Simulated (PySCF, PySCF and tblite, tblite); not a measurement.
# C₆H₆O₂: conformers and averaged spectra

Aim: find the conformers of C₆H₆O₂ (`CC(=O)c1ccoc1`), weigh them, and average their properties.

Computed with tblite 0.8.0 (tight binding) and PySCF 2.14.0 (DFT, with response routines of our own); each step states its level. Atoms count from 0 throughout.

## Step 1: The molecule as given

14 atoms, charge 0, multiplicity 1; geometry from: MMFF94s geometry.

Bonds of the start (Å): C0–C1 1.51, C0–H10 1.10, C0–H8 1.09, C0–H9 1.09, C1–C3 1.45, C1–O2 1.24, C3–C4 1.42, C3–C7 1.38, C4–C5 1.38, C4–H11 1.08, C5–H12 1.08, C5–O6 1.35, C7–H13 1.09, O6–C7 1.36.

## Step 2: GFN2-xTB relaxation, conformer 1

Job settings and geometry (Å):

```
{"job": {"xc": "GFN2-xTB", "basis": "xTB", "kind": "relax"}, "charge": 0, "multiplicity": 1}
C      2.104800     0.524500     0.551400
C      1.180100    -0.637700     0.266900
O      1.644600    -1.789300     0.224900
C     -0.232700    -0.366200     0.071400
C     -0.949500     0.856200     0.109800
C     -2.271200     0.547900    -0.145300
O     -2.413200    -0.785600    -0.318600
C     -1.175800    -1.336700    -0.175200
H      3.127800     0.166800     0.677800
H      2.067600     1.225500    -0.283400
H      1.787300     1.029100     1.471600
H     -0.562500     1.848300     0.276800
H     -3.177900     1.134100    -0.212600
H     -1.130200    -2.417500    -0.294000
```

Run with:

```bash
$ OMP_NUM_THREADS=1 python ens_run.py task.json out
```

This one command runs the whole study; its stages follow in the order run.

Output:

```text
step      E/eV     max force
  0    -653.34484    2.424
  1    -653.39496    2.463
  2    -653.43434    0.375
  3    -653.43852    0.216
  4    -653.44245    0.173
  5    -653.44464    0.161
  6    -653.44577    0.109
  7    -653.44714    0.110
  8    -653.44868    0.142
  9    -653.44957    0.093
 10    -653.45003    0.063
 11    -653.45045    0.066
 12    -653.45106    0.105
 13    -653.45172    0.114
 14    -653.45221    0.077
 15    -653.45251    0.054
 16    -653.45278    0.075
 17    -653.45313    0.071
 18    -653.45352    0.069
 19    -653.45385    0.050
 20    -653.45411    0.064
 21    -653.45433    0.067
 22    -653.45452    0.039
 23    -653.45452    0.039
 24    -653.45460    0.041
 25    -653.45473    0.027
 26    -653.45482    0.026
 27    -653.45491    0.026
 28    -653.45499    0.020
 29    -653.45505    0.020
 30    -653.45509    0.015
 31    -653.45512    0.014
 32    -653.45514    0.013
 33    -653.45516    0.012
 34    -653.45518    0.011
 35    -653.45520    0.010
 36    -653.45521    0.010
 37    -653.45522    0.009
 38    -653.45524    0.009
 39    -653.45525    0.009
 40    -653.45526    0.009
 41    -653.45527    0.010
 42    -653.45527    0.008
 43    -653.45528    0.007
 44    -653.45529    0.007
 45    -653.45530    0.007
 46    -653.45531    0.008
 47    -653.45531    0.006
 48    -653.45532    0.003
```

The energy fell by 0.110 eV, and the atoms moved 0.05 Å (root mean square).

**GFN2-xTB relaxation, conformer 2**

Job settings and geometry (Å):

```
{"job": {"xc": "GFN2-xTB", "basis": "xTB", "kind": "relax"}, "charge": 0, "multiplicity": 1}
C     -2.187100    -0.507900    -0.051400
C     -1.156200     0.481900     0.408600
O     -1.469900     1.473500     1.059900
C      0.244800     0.225400     0.092100
C      1.377400     1.009700     0.453200
C      2.475000     0.368900    -0.069800
O      2.107700    -0.764500    -0.710500
C      0.761800    -0.850100    -0.598200
H     -3.180900    -0.168700     0.269200
H     -2.191000    -0.570300    -1.137500
H     -2.012400    -1.490300     0.387600
H      1.373400     1.935800     1.004600
H      3.535600     0.581200    -0.053800
H      0.321200    -1.724800    -1.076300
```

Output:

```text
step      E/eV     max force
  0    -653.35500    1.591
  1    -653.38946    1.593
  2    -653.40754    0.271
  3    -653.41083    0.153
  4    -653.41477    0.122
  5    -653.41652    0.115
  6    -653.41781    0.093
  7    -653.41934    0.118
  8    -653.42067    0.086
  9    -653.42150    0.071
 10    -653.42199    0.060
 11    -653.42235    0.048
 12    -653.42266    0.042
 13    -653.42290    0.040
 14    -653.42290    0.040
 15    -653.42299    0.033
 16    -653.42308    0.031
 17    -653.42312    0.028
 18    -653.42320    0.033
 19    -653.42327    0.027
 20    -653.42330    0.018
 21    -653.42333    0.018
 22    -653.42337    0.023
 23    -653.42340    0.017
 24    -653.42343    0.018
 25    -653.42346    0.021
 26    -653.42351    0.029
 27    -653.42355    0.024
 28    -653.42358    0.013
 29    -653.42361    0.013
 30    -653.42362    0.016
 31    -653.42364    0.010
 32    -653.42364    0.007
 33    -653.42365    0.006
 34    -653.42365    0.010
 35    -653.42366    0.011
 36    -653.42366    0.009
 37    -653.42367    0.007
 38    -653.42367    0.006
 39    -653.42367    0.004
```

The energy fell by 0.069 eV, and the atoms moved 0.03 Å (root mean square).

## Step 3: Shieldings, conformer 1: CAM-B3LYP/pcSseg-1 in chloroform

Job settings and geometry (Å):

```
{"job": {"xc": "CAM-B3LYP", "basis": "pcSseg-1", "solvent": "chloroform", "kind": "nmr", "pop": true}, "charge": 0, "multiplicity": 1}
C      2.059139     0.530132     0.546413
C      1.198960    -0.678343     0.273128
O      1.645868    -1.801887     0.217395
C     -0.229402    -0.400888     0.076877
C     -0.923425     0.846134     0.107503
C     -2.226079     0.552569    -0.133180
O     -2.392658    -0.772263    -0.309797
C     -1.196235    -1.341516    -0.183709
H      3.093443     0.223916     0.676846
H      1.987889     1.227406    -0.285553
H      1.711549     1.032557     1.446506
H     -0.509071     1.816710     0.283482
H     -3.099482     1.170273    -0.202333
H     -1.121173    -2.405272    -0.292255
```

Output:

```text
coarse grid: 12408 points
cycle   1  E = -382.2171673032  dE =  1.836e+00  |g| = 9.013e-01  |ddm| = 3.565e+00
cycle   2  E = -382.0341660196  dE =  1.830e-01  |g| = 1.393e+00  |ddm| = 2.410e+00
cycle   3  E = -382.3744358624  dE = -3.403e-01  |g| = 1.135e-01  |ddm| = 1.650e+00
cycle   4  E = -382.3766504981  dE = -2.215e-03  |g| = 6.073e-02  |ddm| = 1.216e-01
cycle   5  E = -382.3774719390  dE = -8.214e-04  |g| = 1.163e-02  |ddm| = 5.896e-02
cycle   6  E = -382.3775059764  dE = -3.404e-05  |g| = 3.890e-03  |ddm| = 1.560e-02
cycle   7  E = -382.3775110457  dE = -5.069e-06  |g| = 1.310e-03  |ddm| = 6.406e-03
final grid: 121896 points
cycle   8  E = -382.4648677567  dE = -3.269e-05  |g| = 5.073e-03  |ddm| = 2.602e-02
cycle   9  E = -382.4648656142  dE =  2.142e-06  |g| = 6.448e-03  |ddm| = 8.617e-03
cycle  10  E = -382.4648731059  dE = -7.492e-06  |g| = 9.823e-04  |ddm| = 5.450e-03
cycle  11  E = -382.4648732806  dE = -1.747e-07  |g| = 1.684e-04  |ddm| = 7.777e-04
cycle  12  E = -382.4648732888  dE = -8.237e-09  |g| = 9.321e-05  |ddm| = 3.083e-04
cycle  13  E = -382.4648732908  dE = -2.019e-09  |g| = 1.880e-05  |ddm| = 9.279e-05
cycle  14  E = -382.4648732910  dE = -1.739e-10  |g| = 1.181e-05  |ddm| = 5.363e-05
converged SCF energy = -382.4648732910

GIAO shielding tensors (ppm)
atom      isotropic    diamagn.    paramagn.     s11        s22        s33       span
  0 C      152.951     252.633     -99.682    134.538    135.635    188.679     54.141
  1 C      -20.183     242.957    -263.140   -108.838    -53.011    101.299    210.137
  2 O     -262.011     402.033    -664.044   -781.876   -350.445    346.288   1128.164
  3 C       48.464     262.983    -214.519    -30.052     42.698    132.746    162.797
  4 C       63.943     250.810    -186.867    -27.493     60.630    158.691    186.184
  5 C       32.307     254.616    -222.309    -47.381     42.642    101.660    149.041
  6 O       33.784     399.412    -365.628   -109.693    -65.603    276.648    386.341
  7 C       27.019     252.674    -225.655    -51.402     23.847    108.613    160.015
  8 H       29.618      28.059       1.560     26.018     28.109     34.728      8.710
  9 H       28.894      30.581      -1.687     25.305     29.341     32.036      6.731
 10 H       28.893      30.135      -1.243     25.301     29.344     32.034      6.733
 11 H       24.633      32.805      -8.172     22.560     24.069     27.269      4.709
 12 H       24.117      29.983      -5.866     21.069     25.380     25.902      4.833
 13 H       23.392      31.857      -8.465     19.975     24.314     25.887      5.912
```

Wall time 25 s (1 thread of Arm Neoverse V1, shared host); peak memory 0.91 GiB.

Key values: HOMO -8.28 eV, LUMO -0.05 eV; dipole 3.93 D.

## Step 4: Shieldings, conformer 2: CAM-B3LYP/pcSseg-1 in chloroform

Job settings and geometry (Å):

```
{"job": {"xc": "CAM-B3LYP", "basis": "pcSseg-1", "solvent": "chloroform", "kind": "nmr", "pop": false}, "charge": 0, "multiplicity": 1}
C     -2.172265    -0.497861    -0.048586
C     -1.154178     0.506745     0.436160
O     -1.460781     1.493879     1.063678
C      0.241714     0.204284     0.092949
C      1.374567     1.001007     0.442171
C      2.454041     0.359728    -0.068898
O      2.079888    -0.768033    -0.705296
C      0.753234    -0.860039    -0.607476
H     -3.167122    -0.184618     0.256339
H     -2.130602    -0.571968    -1.132703
H     -1.954230    -1.476771     0.371744
H      1.347540     1.915361     0.996414
H      3.501160     0.587508    -0.052828
H      0.286356    -1.709695    -1.065835
```

Output:

```text
coarse grid: 12408 points
cycle   1  E = -382.2177473527  dE =  1.831e+00  |g| = 9.010e-01  |ddm| = 3.572e+00
cycle   2  E = -382.0302478596  dE =  1.875e-01  |g| = 1.399e+00  |ddm| = 2.415e+00
cycle   3  E = -382.3756663320  dE = -3.454e-01  |g| = 1.112e-01  |ddm| = 1.662e+00
cycle   4  E = -382.3778127343  dE = -2.146e-03  |g| = 5.924e-02  |ddm| = 1.156e-01
cycle   5  E = -382.3785507956  dE = -7.381e-04  |g| = 1.223e-02  |ddm| = 5.526e-02
cycle   6  E = -382.3785853327  dE = -3.454e-05  |g| = 4.461e-03  |ddm| = 1.574e-02
cycle   7  E = -382.3785909588  dE = -5.626e-06  |g| = 1.492e-03  |ddm| = 6.882e-03
final grid: 121896 points
cycle   8  E = -382.4654498104  dE = -3.147e-05  |g| = 5.178e-03  |ddm| = 2.112e-02
cycle   9  E = -382.4654471541  dE =  2.656e-06  |g| = 6.688e-03  |ddm| = 8.158e-03
cycle  10  E = -382.4654552101  dE = -8.056e-06  |g| = 9.031e-04  |ddm| = 5.150e-03
cycle  11  E = -382.4654553596  dE = -1.495e-07  |g| = 1.693e-04  |ddm| = 6.950e-04
cycle  12  E = -382.4654553662  dE = -6.646e-09  |g| = 1.041e-04  |ddm| = 3.072e-04
cycle  13  E = -382.4654553684  dE = -2.190e-09  |g| = 2.449e-05  |ddm| = 7.896e-05
cycle  14  E = -382.4654553686  dE = -1.920e-10  |g| = 9.685e-06  |ddm| = 5.391e-05
converged SCF energy = -382.4654553686

GIAO shielding tensors (ppm)
atom      isotropic    diamagn.    paramagn.     s11        s22        s33       span
  0 C      154.288     253.061     -98.773    133.915    136.734    192.214     58.299
  1 C      -18.695     243.068    -261.763   -106.944    -52.921    103.780    210.724
  2 O     -276.589     402.552    -679.141   -824.462   -349.534    344.230   1168.692
  3 C       47.481     263.123    -215.642    -16.784     28.116    131.110    147.894
  4 C       65.296     249.402    -184.105    -31.366     62.980    164.275    195.641
  5 C       32.007     254.052    -222.045    -49.435     42.734    102.721    152.156
  6 O       32.419     399.369    -366.950   -110.909    -52.846    261.010    371.919
  7 C       25.690     253.895    -228.205    -52.484     22.314    107.241    159.725
  8 H       29.604      28.171       1.434     25.949     28.125     34.738      8.789
  9 H       28.915      30.482      -1.567     25.299     29.290     32.155      6.857
 10 H       28.916      30.492      -1.576     25.299     29.299     32.150      6.851
 11 H       24.490      32.276      -7.787     21.913     25.042     26.514      4.601
 12 H       24.077      29.380      -5.303     20.962     25.507     25.763      4.801
 13 H       23.510      32.637      -9.126     20.435     23.544     26.552      6.117
```

Run time: 23 s. Hardware: 1 thread of Arm Neoverse V1, shared host; peak memory 0.93 GiB.

Key values: HOMO -8.35 eV, LUMO -0.10 eV; dipole 3.44 D.

## Step 5: Couplings, conformer 1: B3LYP/6-31G*+pcJ-1

Job settings and geometry (Å):

```
{"job": {"xc": "B3LYP", "basis": {"default": "6-31G*", "H": "pcJ-1"}, "nuclei": ["H", "F", "P", "Si", "B"], "kind": "j"}, "charge": 0, "multiplicity": 1}
C      2.059139     0.530132     0.546413
C      1.198960    -0.678343     0.273128
O      1.645868    -1.801887     0.217395
C     -0.229402    -0.400888     0.076877
C     -0.923425     0.846134     0.107503
C     -2.226079     0.552569    -0.133180
O     -2.392658    -0.772263    -0.309797
C     -1.196235    -1.341516    -0.183709
H      3.093443     0.223916     0.676846
H      1.987889     1.227406    -0.285553
H      1.711549     1.032557     1.446506
H     -0.509071     1.816710     0.283482
H     -3.099482     1.170273    -0.202333
H     -1.121173    -2.405272    -0.292255
```

Output:

```text
coarse grid: 12408 points
cycle   1  E = -382.5600959576  dE =  1.583e+00  |g| = 9.162e-01  |ddm| = 3.796e+00
cycle   2  E = -381.9993248057  dE =  5.608e-01  |g| = 1.871e+00  |ddm| = 3.153e+00
cycle   3  E = -382.7213253376  dE = -7.220e-01  |g| = 2.595e-01  |ddm| = 2.522e+00
cycle   4  E = -382.7351137132  dE = -1.379e-02  |g| = 1.009e-01  |ddm| = 3.205e-01
cycle   5  E = -382.7371353335  dE = -2.022e-03  |g| = 3.731e-02  |ddm| = 1.074e-01
cycle   6  E = -382.7374787828  dE = -3.434e-04  |g| = 1.085e-02  |ddm| = 3.990e-02
cycle   7  E = -382.7375001819  dE = -2.140e-05  |g| = 5.003e-03  |ddm| = 1.190e-02
cycle   8  E = -382.7375052098  dE = -5.028e-06  |g| = 9.911e-04  |ddm| = 4.279e-03
final grid: 121896 points
cycle   9  E = -382.6712218052  dE = -3.681e-05  |g| = 7.148e-03  |ddm| = 3.161e-02
cycle  10  E = -382.6712043429  dE =  1.746e-05  |g| = 1.169e-02  |ddm| = 1.563e-02
cycle  11  E = -382.6712327938  dE = -2.845e-05  |g| = 2.708e-03  |ddm| = 1.164e-02
cycle  12  E = -382.6712342539  dE = -1.460e-06  |g| = 2.710e-04  |ddm| = 2.464e-03
cycle  13  E = -382.6712342657  dE = -1.174e-08  |g| = 1.572e-04  |ddm| = 3.921e-04
cycle  14  E = -382.6712342715  dE = -5.861e-09  |g| = 4.807e-05  |ddm| = 1.906e-04
cycle  15  E = -382.6712342721  dE = -5.397e-10  |g| = 1.706e-05  |ddm| = 5.607e-05
converged SCF energy = -382.6712342721

Indirect spin-spin couplings (Hz)
  i      j    bonds     total        FC       PSO       DSO        SD
  8 H    9 H    2    -13.752   -13.276     2.152    -2.628         -
  8 H   10 H    2    -13.737   -13.260     2.153    -2.629         -
  8 H   12 H    6     -0.335     0.009     0.740    -1.084         -
  8 H   13 H    5     -0.353    -0.013     0.735    -1.076         -
  9 H   10 H    2    -18.726   -18.418     2.137    -2.445         -
  9 H   11 H    5      0.691     0.107    -1.089     1.672         -
  9 H   12 H    6     -0.183     0.025     0.450    -0.659         -
  9 H   13 H    5     -0.337     0.020     0.742    -1.098         -
 10 H   11 H    5      0.692     0.107    -1.091     1.676         -
 10 H   12 H    6     -0.183     0.025     0.450    -0.658         -
 10 H   13 H    5     -0.337     0.020     0.742    -1.098         -
 11 H   12 H    3      2.150     2.639     0.649    -1.137         -
 12 H   13 H    4      1.122     1.959     1.610    -2.446         -
```

Run time: 16 s. Hardware: 1 thread of Arm Neoverse V1, shared host; peak memory 0.86 GiB.

Key values: HOMO -6.55 eV, LUMO -1.08 eV; dipole 3.04 D.

## Step 6: Couplings, conformer 2: B3LYP/6-31G*+pcJ-1

Job settings and geometry (Å):

```
{"job": {"xc": "B3LYP", "basis": {"default": "6-31G*", "H": "pcJ-1"}, "nuclei": ["H", "F", "P", "Si", "B"], "kind": "j"}, "charge": 0, "multiplicity": 1}
C     -2.172265    -0.497861    -0.048586
C     -1.154178     0.506745     0.436160
O     -1.460781     1.493879     1.063678
C      0.241714     0.204284     0.092949
C      1.374567     1.001007     0.442171
C      2.454041     0.359728    -0.068898
O      2.079888    -0.768033    -0.705296
C      0.753234    -0.860039    -0.607476
H     -3.167122    -0.184618     0.256339
H     -2.130602    -0.571968    -1.132703
H     -1.954230    -1.476771     0.371744
H      1.347540     1.915361     0.996414
H      3.501160     0.587508    -0.052828
H      0.286356    -1.709695    -1.065835
```

Output:

```text
coarse grid: 12408 points
cycle   1  E = -382.5574136222  dE =  1.582e+00  |g| = 9.226e-01  |ddm| = 3.799e+00
cycle   2  E = -381.9447461998  dE =  6.127e-01  |g| = 1.926e+00  |ddm| = 3.269e+00
cycle   3  E = -382.7222608508  dE = -7.775e-01  |g| = 2.630e-01  |ddm| = 2.649e+00
cycle   4  E = -382.7365341885  dE = -1.427e-02  |g| = 1.021e-01  |ddm| = 3.140e-01
cycle   5  E = -382.7384140793  dE = -1.880e-03  |g| = 3.398e-02  |ddm| = 8.524e-02
cycle   6  E = -382.7386407744  dE = -2.267e-04  |g| = 8.658e-03  |ddm| = 2.803e-02
cycle   7  E = -382.7386537441  dE = -1.297e-05  |g| = 4.089e-03  |ddm| = 1.019e-02
cycle   8  E = -382.7386574594  dE = -3.715e-06  |g| = 1.176e-03  |ddm| = 4.159e-03
final grid: 121896 points
cycle   9  E = -382.6717959600  dE = -3.270e-05  |g| = 6.967e-03  |ddm| = 2.599e-02
cycle  10  E = -382.6717791305  dE =  1.683e-05  |g| = 1.130e-02  |ddm| = 1.534e-02
cycle  11  E = -382.6718065521  dE = -2.742e-05  |g| = 2.720e-03  |ddm| = 1.171e-02
cycle  12  E = -382.6718080615  dE = -1.509e-06  |g| = 2.460e-04  |ddm| = 2.566e-03
cycle  13  E = -382.6718080716  dE = -1.003e-08  |g| = 1.308e-04  |ddm| = 3.343e-04
cycle  14  E = -382.6718080753  dE = -3.718e-09  |g| = 3.455e-05  |ddm| = 1.368e-04
cycle  15  E = -382.6718080755  dE = -2.641e-10  |g| = 1.318e-05  |ddm| = 4.000e-05
converged SCF energy = -382.6718080755

Indirect spin-spin couplings (Hz)
  i      j    bonds     total        FC       PSO       DSO        SD
  8 H    9 H    2    -13.940   -13.465     2.151    -2.627         -
  8 H   10 H    2    -13.910   -13.433     2.151    -2.627         -
  8 H   11 H    5     -0.385    -0.058     0.724    -1.052         -
  9 H   10 H    2    -18.468   -18.153     2.136    -2.451         -
  9 H   11 H    5     -0.290     0.056     0.725    -1.072         -
  9 H   12 H    6     -0.395    -0.044     0.657    -1.007         -
  9 H   13 H    5      0.609     0.058    -1.050     1.601         -
 10 H   11 H    5     -0.290     0.055     0.724    -1.070         -
 10 H   12 H    6     -0.395    -0.044     0.657    -1.007         -
 10 H   13 H    5      0.607     0.056    -1.049     1.600         -
 11 H   12 H    3      2.034     2.537     0.713    -1.216         -
 12 H   13 H    4      0.831     1.669     1.596    -2.433         -
```

Run time: 17 s. Hardware: 1 thread of Arm Neoverse V1, shared host; peak memory 0.86 GiB.

Key values: HOMO -6.63 eV, LUMO -1.15 eV; dipole 2.58 D.

[end of part 1 of 2]
